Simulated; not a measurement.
# PbS (SMILES [S][Pb]): BCCD(T)/def2-TZVPP (core potential)

What is the vertical ionisation energy of PbS at BCCD(T)/def2-TZVPP (core potential)? 

Program for the calculation: unnamed code.

2 further runs of the same task are left out: 2 set aside as unsound or not needed.

**1. The structure to begin with**

PbS: 2 atoms, total charge 0, spin state singlet. SMILES: `[S][Pb]`. Geometry: the measured bond length.

Bond lengths: S1–Pb2 2.287 Å.

**2. A single-point energy at BCCD(T)/def2-TZVPP (core potential)**

The input, in.yaml:

```yaml
crystal:
  periodic: [false, false, false]
  atoms:
    - {symbol: S, position_ang: [0.000000, 0.000000, 0.000000]}
    - {symbol: Pb, position_ang: [0.000000, 0.000000, 2.286863]}
basis:
  gaussian:
    orbitals: def2-TZVPP
correlation:
  method: bccd_t
  frozen_orbitals: {Pb: 4, S: 5}
accuracy: high
scf:
  omitted_lower_state_checks: [cluster_reference, increment]
```

Started as:

```
$ dft run in.yaml --threads 1 --pin off --max-ram 3480MiB --events-out events.jsonl --progress --plain --runs-dir runs
```

Log, cut to the lines that bear on the results:

```text
Warning: RAYON_NUM_THREADS=1 ignored (pool sized by the plan → 1); use --threads N
Functional definition: HF
  name "HF"
[...]
1402 factors; integrals over basis functions are off by at most 3.8e-9 eV
[...]
mean field -16038.80740822 eV, -589.4153007578 hartree, gradient 4.6e-8 eV, S^2 0.000000; 0 other end points of the search recorded, 0 dependent functions left out
9 core orbitals not correlated: weight in the atoms' cores, before any rotation towards them, 1.000 or more for the frozen orbitals, at most 0.000 for the correlated occupied ones
reference -16038.80740822 eV, -589.4153007578 hartree; 10, 10 occupied and 73, 73 virtual orbitals, 1402 factors
second order -15.32504334 eV of doubles, -0.00000000 eV of singles
cycle   1  -14.15555887 eV  change     1.2e0 eV  update   1.5e-1
[...]
cycle  23  -14.69272364 eV  change   4.3e-10 eV  update  3.7e-10
perturbative correction -0.70406417 eV, -0.0258738809 hartree
Total energy: -16054.20419603 eV, -589.9811222735 hartree
Checks for a lower state left out: cluster_reference, increment
```

Wall time 8.7 s (1 thread of Arm Neoverse V2, shared host); peak memory 0.52 GiB.

**3. The doublet cation at the same level**

The input, input.yaml:

```yaml
crystal:
  periodic: [false, false, false]
  atoms:
    - symbol: S
      position_ang: [0.000000, 0.000000, 0.000000]
    - symbol: Pb
      position_ang: [0.000000, 0.000000, 2.286863]
basis:
  gaussian:
    orbitals: def2-TZVPP
scf:
  omitted_lower_state_checks: [cluster_reference, increment]
accuracy: high
magnetization:
  spin_polarized: true
  initial_magnetization: 1
total_charge: 1
correlation:
  method: bccd_t
  frozen_orbitals: {Pb: 4, S: 5}
```

Started as:

```
$ dft run input.yaml --threads 1 --pin off --max-ram 3480MiB --events-out events.jsonl --progress --plain --runs-dir runs
```

Log, cut to the lines that bear on the results:

```text
Warning: RAYON_NUM_THREADS=1 ignored (pool sized by the plan → 1); use --threads N
Functional definition: HF
  name "HF"
[...]
1402 factors; integrals over basis functions are off by at most 3.8e-9 eV
[...]
mean field -16031.29866417 eV, -589.1393595036 hartree, gradient 3.6e-8 eV, S^2 0.763482; 16 other end points of the search recorded, 0 dependent functions left out
9 core orbitals not correlated: weight in the atoms' cores, before any rotation towards them, 1.000 or more for the frozen orbitals, at most 0.000 for the correlated occupied ones
reference -16031.29866417 eV, -589.1393595036 hartree; 10, 9 occupied and 73, 74 virtual orbitals, 1402 factors
second order -13.70935355 eV of doubles, -0.00000000 eV of singles
cycle   1  -13.08906625 eV  change    6.2e-1 eV  update   9.3e-2
[...]
cycle  25  -13.47411226 eV  change   6.5e-10 eV  update   1.9e-9
perturbative correction -0.45842135 eV, -0.0168466738 hartree
Total energy: -16045.23119777 eV, -589.6513706699 hartree
Checks for a lower state left out: cluster_reference, increment
```

Run time: 38 s. Hardware: 1 thread of Arm Neoverse V2, shared host; peak memory 0.94 GiB.

**4. Outcome**

Level: BCCD(T)/def2-TZVPP (core potential), 9 core orbitals frozen.

```
                                                   quantity          value
                                  singlet PbS: total energy  -589.98112 Eh
   singlet PbS: correlation energy (9 core orbitals frozen)     -565.8 mEh
                                singlet PbS: (T) correction     -25.87 mEh
                               doublet cation: total energy  -589.65137 Eh
doublet cation: correlation energy (9 core orbitals frozen)     -512.0 mEh
                             doublet cation: (T) correction     -16.85 mEh
          doublet cation: ⟨S²⟩ of the reference determinant          0.763
         vertical ionisation energy (to the doublet cation)       8.973 eV
```

In words: Removing an electron at fixed nuclei costs 8.97 eV (866 kJ/mol). The triples (singlet PbS) make up 4.6 % of the correlation energy. The triples (doublet cation) make up 3.3 % of the correlation energy.
